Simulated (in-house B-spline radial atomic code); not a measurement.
# Np⁵¹⁺: excited configurations in jj coupling

How much energy does it take to promote electrons of Np⁵¹⁺ to other shells? Each configuration is solved by itself and compared with the reference.

Method: Dirac-Hartree-Fock, average of configuration, Fermi nucleus, basis-set limit. Code: in-house B-spline radial atomic code version 1.

### 1 The atom as given

- element: neptunium (Z = 93)
- charge: +51
- electrons: 42
- configuration: 1s2 2s2 2p6 3s2 3p6 3d10 4s2 4p6 4d-4 4d+2
- Hamiltonian: Dirac-Coulomb
- nucleus: Fermi, rms radius 5.744 fm

In configurations, a minus sign after the shell means j = l − 1/2 and a plus sign j = l + 1/2; the count of electrons follows.

Settings of the run:

```ini
Z = 93
electrons = 42.0
configuration = 1s2 2s2 2p6 3s2 3p6 3d10 4s2 4p6 4d-4 4d+2
hamiltonian = dirac
method = hf
spin_polarised = False
nucleus = fermi
rms_radius = 5.743554869145866
mass_number = 237
atomic_mass = 237.04817164
speed_of_light = 137.035999084
```

From the earlier run of the reference: total energy -26988.316111 hartree. Levels, eight at most:

| orbital | occupation | energy (eV) | <r> (bohr) |
| --- | --- | --- | --- |
| 3p3/2 | 4 | -6996.36 | 0.1521 |
| 3d3/2 | 4 | -6431.78 | 0.1310 |
| 3d5/2 | 6 | -6230.97 | 0.1364 |
| 4s1/2 | 2 | -3765.56 | 0.2926 |
| 4p1/2 | 2 | -3604.13 | 0.2882 |
| 4p3/2 | 4 | -3280.04 | 0.3148 |
| 4d3/2 | 4 | -3033.16 | 0.3026 |
| 4d5/2 | 2 | -2969.17 | 0.3099 |

### 2 1s2 2s2 2p6 3s2 3p6 3d10 4s2 4p-1 4p+4 4d-4 4d+2 5p+1

The settings differ from step 1 so:

```diff
@@ -2,3 +2,3 @@
 electrons = 42.0
-configuration = 1s2 2s2 2p6 3s2 3p6 3d10 4s2 4p6 4d-4 4d+2
+configuration = 1s2 2s2 2p6 3s2 3p6 3d10 4s2 4p-1 4p+4 4d-4 4d+2 5p+1
 hamiltonian = dirac
```

Results of the run (chosen fields of its result record, rounded):

```text
{
  "status": "converged",
  "iterations": 8,
  "energy [hartree]": {"total": -26926.0587714, "kinetic": 33493.3453436, "nuclear": -65513.0784387, "coulomb": 5456.48463046, "exact_exchange": -362.81030675},
  "breit [hartree]": {"gaunt": 42.43492, "retardation": -4.39832, "frequency_dependence": -1.07428},
  "qed [hartree]": {"self_energy": 35.48886, "uehling": -8.996927, "wichmann_kroll": 0.4847914},
  "total_with_corrections [hartree]": -26862.0825785,
  "orbitals [hartree, bohr; first row names the columns]": [
    ["name", "occ", "eps", "<r>"],
    ["1s1/2", 2.0, -4490.3527, 0.01344],
    ["2s1/2", 2.0, -927.67739, 0.055563],
    ["2p1/2", 2.0, -897.42575, 0.044995],
    ["2p3/2", 4.0, -748.65461, 0.055284],
    ["3s1/2", 2.0, -307.5921, 0.1432],
    ["3p1/2", 2.0, -294.00013, 0.13462],
    ["3p3/2", 4.0, -258.5211, 0.15192],
    ["3d3/2", 4.0, -237.7776, 0.13089],
    ["3d5/2", 6.0, -230.42358, 0.1363],
    ["4s1/2", 2.0, -139.09646, 0.29188],
    ["4p1/2", 1.0, -133.50681, 0.28716],
    ["4p3/2", 4.0, -121.38119, 0.31375],
    ["4d3/2", 4.0, -112.13746, 0.30149],
    ["4d5/2", 2.0, -110.00873, 0.30856],
    ["5p3/2", 1.0, -70.14181, 0.54333]
  ],
  "sum_r [bohr^k]": {"-1": 704.5991, "1": 7.446163, "2": 2.131353},
  "energy_minus_base [hartree]": 62.2573391,
  "energy_minus_base_with_corrections [hartree]": 62.0529654
}
```

It took 0.86 s on 1 thread, shared host.

energy_minus_base is the energy less that of the reference run.

### 3 Configuration 1s2 2s2 2p6 3s2 3p6 3d-3 3d+6 4s2 4p6 4d-2 4d+4 5f+1

The settings differ from step 2 so:

```diff
@@ -2,3 +2,3 @@
 electrons = 42.0
-configuration = 1s2 2s2 2p6 3s2 3p6 3d10 4s2 4p-1 4p+4 4d-4 4d+2 5p+1
+configuration = 1s2 2s2 2p6 3s2 3p6 3d-3 3d+6 4s2 4p6 4d-2 4d+4 5f+1
 hamiltonian = dirac
```

Results of the run:

```text
{
  "status": "converged",
  "iterations": 8,
  "energy [hartree]": {"total": -26807.8754677, "kinetic": 33391.9920421, "nuclear": -65209.3355576, "coulomb": 5364.97778669, "exact_exchange": -355.509738885},
  "breit [hartree]": {"gaunt": 42.16647, "retardation": -4.377328, "frequency_dependence": -1.068504},
  "qed [hartree]": {"self_energy": 35.54036, "uehling": -9.009047, "wichmann_kroll": 0.4855195},
  "total_with_corrections [hartree]": -26744.1010006,
  "orbitals [hartree, bohr; first row names the columns]": [
    ["name", "occ", "eps", "<r>"],
    ["1s1/2", 2.0, -4493.9198, 0.01344],
    ["2s1/2", 2.0, -931.31209, 0.055541],
    ["2p1/2", 2.0, -900.93018, 0.044952],
    ["2p3/2", 4.0, -752.422, 0.055257],
    ["3s1/2", 2.0, -309.66912, 0.14281],
    ["3p1/2", 2.0, -295.95572, 0.13405],
    ["3p3/2", 4.0, -260.53714, 0.15142],
    ["3d3/2", 3.0, -240.0237, 0.13022],
    ["3d5/2", 6.0, -232.95559, 0.13557],
    ["4s1/2", 2.0, -140.0228, 0.29067],
    ["4p1/2", 2.0, -133.6406, 0.28612],
    ["4p3/2", 4.0, -122.25244, 0.31221],
    ["4d3/2", 2.0, -112.93896, 0.29988],
    ["4d5/2", 4.0, -110.73201, 0.30675],
    ["5f7/2", 1.0, -60.049881, 0.53384]
  ],
  "sum_r [bohr^k]": {"-1": 701.3332, "1": 7.575406, "2": 2.189908},
  "energy_minus_base [hartree]": 180.440643,
  "energy_minus_base_with_corrections [hartree]": 180.034543
}
```

Run time: 0.97 s. Hardware: 1 thread, shared host.

### 4 1s2 2s2 2p6 3s2 3p6 3d10 4s2 4p6 4d+5 6f+1

The settings differ from step 3 so:

```diff
@@ -2,3 +2,3 @@
 electrons = 42.0
-configuration = 1s2 2s2 2p6 3s2 3p6 3d-3 3d+6 4s2 4p6 4d-2 4d+4 5f+1
+configuration = 1s2 2s2 2p6 3s2 3p6 3d10 4s2 4p6 4d+5 6f+1
 hamiltonian = dirac
```

Results of the run:

```text
{
  "status": "converged",
  "iterations": 8,
  "energy [hartree]": {"total": -26910.9176029, "kinetic": 33494.2563337, "nuclear": -65468.7815969, "coulomb": 5429.53368469, "exact_exchange": -365.926024434},
  "breit [hartree]": {"gaunt": 42.41943, "retardation": -4.40039, "frequency_dependence": -1.068212},
  "qed [hartree]": {"self_energy": 35.52479, "uehling": -9.005438, "wichmann_kroll": 0.4853255},
  "total_with_corrections [hartree]": -26846.9251105,
  "orbitals [hartree, bohr; first row names the columns]": [
    ["name", "occ", "eps", "<r>"],
    ["1s1/2", 2.0, -4491.0551, 0.01344],
    ["2s1/2", 2.0, -928.57918, 0.055561],
    ["2p1/2", 2.0, -898.17682, 0.044974],
    ["2p3/2", 4.0, -749.69082, 0.055285],
    ["3s1/2", 2.0, -308.31262, 0.14317],
    ["3p1/2", 2.0, -294.77174, 0.13439],
    ["3p3/2", 4.0, -259.25175, 0.15195],
    ["3d3/2", 4.0, -238.18126, 0.13111],
    ["3d5/2", 6.0, -231.346, 0.13619],
    ["4s1/2", 2.0, -139.84626, 0.29168],
    ["4p1/2", 2.0, -133.04481, 0.2873],
    ["4p3/2", 4.0, -122.28383, 0.3133],
    ["4d5/2", 5.0, -110.6513, 0.30818],
    ["6f7/2", 1.0, -40.773726, 0.84125]
  ],
  "sum_r [bohr^k]": {"-1": 704.1229, "1": 7.74683, "2": 2.604769},
  "energy_minus_base [hartree]": 77.3985076,
  "energy_minus_base_with_corrections [hartree]": 77.2104334
}
```

Run time: 0.91 s. Hardware: 1 thread, shared host.

### 5 1s2 2s2 2p6 3s2 3p6 3d10 4s2 4p-1 4p+4 4d-1 4d+5 5g+1

The settings differ from step 4 so:

```diff
@@ -2,3 +2,3 @@
 electrons = 42.0
-configuration = 1s2 2s2 2p6 3s2 3p6 3d10 4s2 4p6 4d+5 6f+1
+configuration = 1s2 2s2 2p6 3s2 3p6 3d10 4s2 4p-1 4p+4 4d-1 4d+5 5g+1
 hamiltonian = dirac
```

Results of the run:

```text
{
  "status": "converged",
  "iterations": 8,
  "energy [hartree]": {"total": -26905.6808059, "kinetic": 33455.8875195, "nuclear": -65447.3185049, "coulomb": 5448.1278918, "exact_exchange": -362.377712396},
  "breit [hartree]": {"gaunt": 42.25287, "retardation": -4.384391, "frequency_dependence": -1.072963},
  "qed [hartree]": {"self_energy": 35.49624, "uehling": -8.997618, "wichmann_kroll": 0.4848189},
  "total_with_corrections [hartree]": -26841.86471,
  "orbitals [hartree, bohr; first row names the columns]": [
    ["name", "occ", "eps", "<r>"],
    ["1s1/2", 2.0, -4491.0358, 0.013439],
    ["2s1/2", 2.0, -928.1296, 0.055555],
    ["2p1/2", 2.0, -897.73183, 0.044979],
    ["2p3/2", 4.0, -749.23153, 0.055279],
    ["3s1/2", 2.0, -307.74613, 0.14314],
    ["3p1/2", 2.0, -294.113, 0.13453],
    ["3p3/2", 4.0, -258.68764, 0.15191],
    ["3d3/2", 4.0, -237.68348, 0.13105],
    ["3d5/2", 6.0, -230.77457, 0.13616],
    ["4s1/2", 2.0, -139.03018, 0.29182],
    ["4p1/2", 1.0, -132.74473, 0.28713],
    ["4p3/2", 4.0, -121.62954, 0.31347],
    ["4d3/2", 1.0, -111.99175, 0.30116],
    ["4d5/2", 5.0, -110.02775, 0.30837],
    ["5g9/2", 1.0, -55.906084, 0.49562]
  ],
  "sum_r [bohr^k]": {"-1": 703.892, "1": 7.416479, "2": 2.083093},
  "energy_minus_base [hartree]": 82.6353046,
  "energy_minus_base_with_corrections [hartree]": 82.2708339
}
```

Wall time 1 s (1 thread, shared host).

### 6 Configuration 1s2 2s2 2p6 3s2 3p6 3d-4 3d+5 4s2 4p6 4d-1 4d+5 7f+1

The settings differ from step 5 so:

```diff
@@ -2,3 +2,3 @@
 electrons = 42.0
-configuration = 1s2 2s2 2p6 3s2 3p6 3d10 4s2 4p-1 4p+4 4d-1 4d+5 5g+1
+configuration = 1s2 2s2 2p6 3s2 3p6 3d-4 3d+5 4s2 4p6 4d-1 4d+5 7f+1
 hamiltonian = dirac
```

Results of the run:

```text
{
  "status": "converged",
  "iterations": 17,
  "energy [hartree]": {"total": -26782.4546005, "kinetic": 33376.9108853, "nuclear": -65127.7798877, "coulomb": 5325.00909927, "exact_exchange": -356.594697362},
  "breit [hartree]": {"gaunt": 42.23113, "retardation": -4.374947, "frequency_dependence": -1.064742},
  "qed [hartree]": {"self_energy": 35.52958, "uehling": -9.009088, "wichmann_kroll": 0.4855225},
  "total_with_corrections [hartree]": -26718.6201683,
  "orbitals [hartree, bohr; first row names the columns]": [
    ["name", "occ", "eps", "<r>"],
    ["1s1/2", 2.0, -4494.7995, 0.01344],
    ["2s1/2", 2.0, -932.26836, 0.055545],
    ["2p1/2", 2.0, -902.03154, 0.044969],
    ["2p3/2", 4.0, -753.26071, 0.055252],
    ["3s1/2", 2.0, -310.7463, 0.14281],
    ["3p1/2", 2.0, -297.46644, 0.13399],
    ["3p3/2", 4.0, -261.4315, 0.15146],
    ["3d3/2", 4.0, -241.08516, 0.13049],
    ["3d5/2", 5.0, -220.8496, 0.12665],
    ["4s1/2", 2.0, -140.98837, 0.29043],
    ["4p1/2", 2.0, -134.4086, 0.28585],
    ["4p3/2", 4.0, -123.28389, 0.31179],
    ["4d3/2", 1.0, -113.95565, 0.29896],
    ["4d5/2", 5.0, -124.9028, 0.31516],
    ["7f7/2", 1.0, -29.659169, 1.2]
  ],
  "sum_r [bohr^k]": {"-1": 700.4562, "1": 8.23804, "2": 3.492711},
  "energy_minus_base [hartree]": 205.86151,
  "energy_minus_base_with_corrections [hartree]": 205.515376
}
```

Run time: 1.8 s. Hardware: 1 thread, shared host.

### 7 Run with 1s2 2s2 2p6 3s2 3p6 3d10 4s2 4p6 4d-2 4d+4

The settings differ from step 6 so:

```diff
@@ -2,3 +2,3 @@
 electrons = 42.0
-configuration = 1s2 2s2 2p6 3s2 3p6 3d-4 3d+5 4s2 4p6 4d-1 4d+5 7f+1
+configuration = 1s2 2s2 2p6 3s2 3p6 3d10 4s2 4p6 4d-2 4d+4
 hamiltonian = dirac
```

Results of the run:

```text
{
  "status": "converged",
  "iterations": 8,
  "energy [hartree]": {"total": -26983.7656158, "kinetic": 33575.6605511, "nuclear": -65701.4403148, "coulomb": 5508.82598515, "exact_exchange": -366.811837191},
  "breit [hartree]": {"gaunt": 42.56215, "retardation": -4.415267, "frequency_dependence": -1.065018},
  "qed [hartree]": {"self_energy": 35.51103, "uehling": -9.003739, "wichmann_kroll": 0.485235},
  "total_with_corrections [hartree]": -26919.6542254,
  "orbitals [hartree, bohr; first row names the columns]": [
    ["name", "occ", "eps", "<r>"],
    ["1s1/2", 2.0, -4488.5204, 0.01344],
    ["2s1/2", 2.0, -926.171, 0.055569],
    ["2p1/2", 2.0, -895.84165, 0.044987],
    ["2p3/2", 4.0, -747.216, 0.055295],
    ["3s1/2", 2.0, -306.30946, 0.14327],
    ["3p1/2", 2.0, -292.77938, 0.13451],
    ["3p3/2", 4.0, -257.25833, 0.15208],
    ["3d3/2", 4.0, -236.30451, 0.13122],
    ["3d5/2", 6.0, -229.2278, 0.13637],
    ["4s1/2", 2.0, -138.44656, 0.29254],
    ["4p1/2", 2.0, -132.04359, 0.2882],
    ["4p3/2", 4.0, -120.81514, 0.31455],
    ["4d3/2", 2.0, -111.46859, 0.3023],
    ["4d5/2", 4.0, -109.21185, 0.30971]
  ],
  "sum_r [bohr^k]": {"-1": 706.6245, "1": 7.219292, "2": 1.913487},
  "energy_minus_base [hartree]": 4.55049474,
  "energy_minus_base_with_corrections [hartree]": 4.48131855
}
```

Run time: 0.74 s. Hardware: 1 thread, shared host.

### 8 Configuration 1s2 2s2 2p6 3s2 3p6 3d10 4s2 4p6 4d-3 4d+3

The settings differ from step 7 so:

```diff
@@ -2,3 +2,3 @@
 electrons = 42.0
-configuration = 1s2 2s2 2p6 3s2 3p6 3d10 4s2 4p6 4d-2 4d+4
+configuration = 1s2 2s2 2p6 3s2 3p6 3d10 4s2 4p6 4d-3 4d+3
 hamiltonian = dirac
```

Results of the run:

```text
{
  "status": "converged",
  "iterations": 8,
  "energy [hartree]": {"total": -26986.0170684, "kinetic": 33582.5597828, "nuclear": -65713.1592804, "coulomb": 5511.67639065, "exact_exchange": -367.093961463},
  "breit [hartree]": {"gaunt": 42.59811, "retardation": -4.415367, "frequency_dependence": -1.063239},
  "qed [hartree]": {"self_energy": 35.50548, "uehling": -9.003614, "wichmann_kroll": 0.4852287},
  "total_with_corrections [hartree]": -26921.8734622,
  "orbitals [hartree, bohr; first row names the columns]": [
    ["name", "occ", "eps", "<r>"],
    ["1s1/2", 2.0, -4488.3927, 0.01344],
    ["2s1/2", 2.0, -926.07129, 0.055571],
    ["2p1/2", 2.0, -895.80396, 0.044991],
    ["2p3/2", 4.0, -747.07168, 0.055296],
    ["3s1/2", 2.0, -306.24749, 0.14328],
    ["3p1/2", 2.0, -292.73883, 0.13453],
    ["3p3/2", 4.0, -257.18517, 0.15207],
    ["3d3/2", 4.0, -236.33397, 0.1312],
    ["3d5/2", 6.0, -229.10616, 0.1364],
    ["4s1/2", 2.0, -138.4143, 0.29258],
    ["4p1/2", 2.0, -132.24663, 0.2882],
    ["4p3/2", 4.0, -120.67731, 0.31467],
    ["4d3/2", 3.0, -111.46804, 0.30235],
    ["4d5/2", 3.0, -109.16355, 0.30979]
  ],
  "sum_r [bohr^k]": {"-1": 706.7506, "1": 7.212918, "2": 1.909146},
  "energy_minus_base [hartree]": 2.29904215,
  "energy_minus_base_with_corrections [hartree]": 2.26208167
}
```

Wall time 0.74 s (1 thread, shared host).

### 9 The excitation energies

| net move | configuration | energy above the reference (eV) | with Breit, QED, recoil (eV) | largest <r> (bohr) |
| --- | --- | --- | --- | --- |
| 4d3/2 → 4d5/2 | 1s2 2s2 2p6 3s2 3p6 3d10 4s2 4p6 4d-3 4d+3 | 62.560 | 61.554 | 0.315 |
| 2×4d3/2 → 2×4d5/2 | 1s2 2s2 2p6 3s2 3p6 3d10 4s2 4p6 4d-2 4d+4 | 123.83 | 121.94 | 0.315 |
| 4p1/2 → 5p3/2 | 1s2 2s2 2p6 3s2 3p6 3d10 4s2 4p-1 4p+4 4d-4 4d+2 5p+1 | 1694.11 | 1688.55 | 0.543 |
| 4×4d3/2 → 3×4d5/2, 6f7/2 | 1s2 2s2 2p6 3s2 3p6 3d10 4s2 4p6 4d+5 6f+1 | 2106.12 | 2101.00 | 0.841 |
| 3×4d3/2, 4p1/2 → 3×4d5/2, 5g9/2 | 1s2 2s2 2p6 3s2 3p6 3d10 4s2 4p-1 4p+4 4d-1 4d+5 5g+1 | 2248.62 | 2238.70 | 0.496 |
| 3d3/2, 2×4d3/2 → 2×4d5/2, 5f7/2 | 1s2 2s2 2p6 3s2 3p6 3d-3 3d+6 4s2 4p6 4d-2 4d+4 5f+1 | 4910.04 | 4898.99 | 0.534 |
| 3d5/2, 3×4d3/2 → 3×4d5/2, 7f7/2 | 1s2 2s2 2p6 3s2 3p6 3d-4 3d+5 4s2 4p6 4d-1 4d+5 7f+1 | 5601.78 | 5592.36 | 1.20 |

**Reading.** The lowest of them is 4d3/2 → 4d5/2 at 62.560 eV and the highest 3d5/2, 3×4d3/2 → 3×4d5/2, 7f7/2 at 5601.78 eV. 2 of them lie more than 2 % above the ionisation threshold that Koopmans' theorem gives (2969.17 eV), where such states can decay by emitting an electron. Two partly filled shells share a symmetry and can mix in the average, which may lower the energy, for: 3d3/2, 2×4d3/2 → 2×4d5/2, 5f7/2; 3d5/2, 3×4d3/2 → 3×4d5/2, 7f7/2. These are averages over configurations, without correlation, not spectroscopic levels.
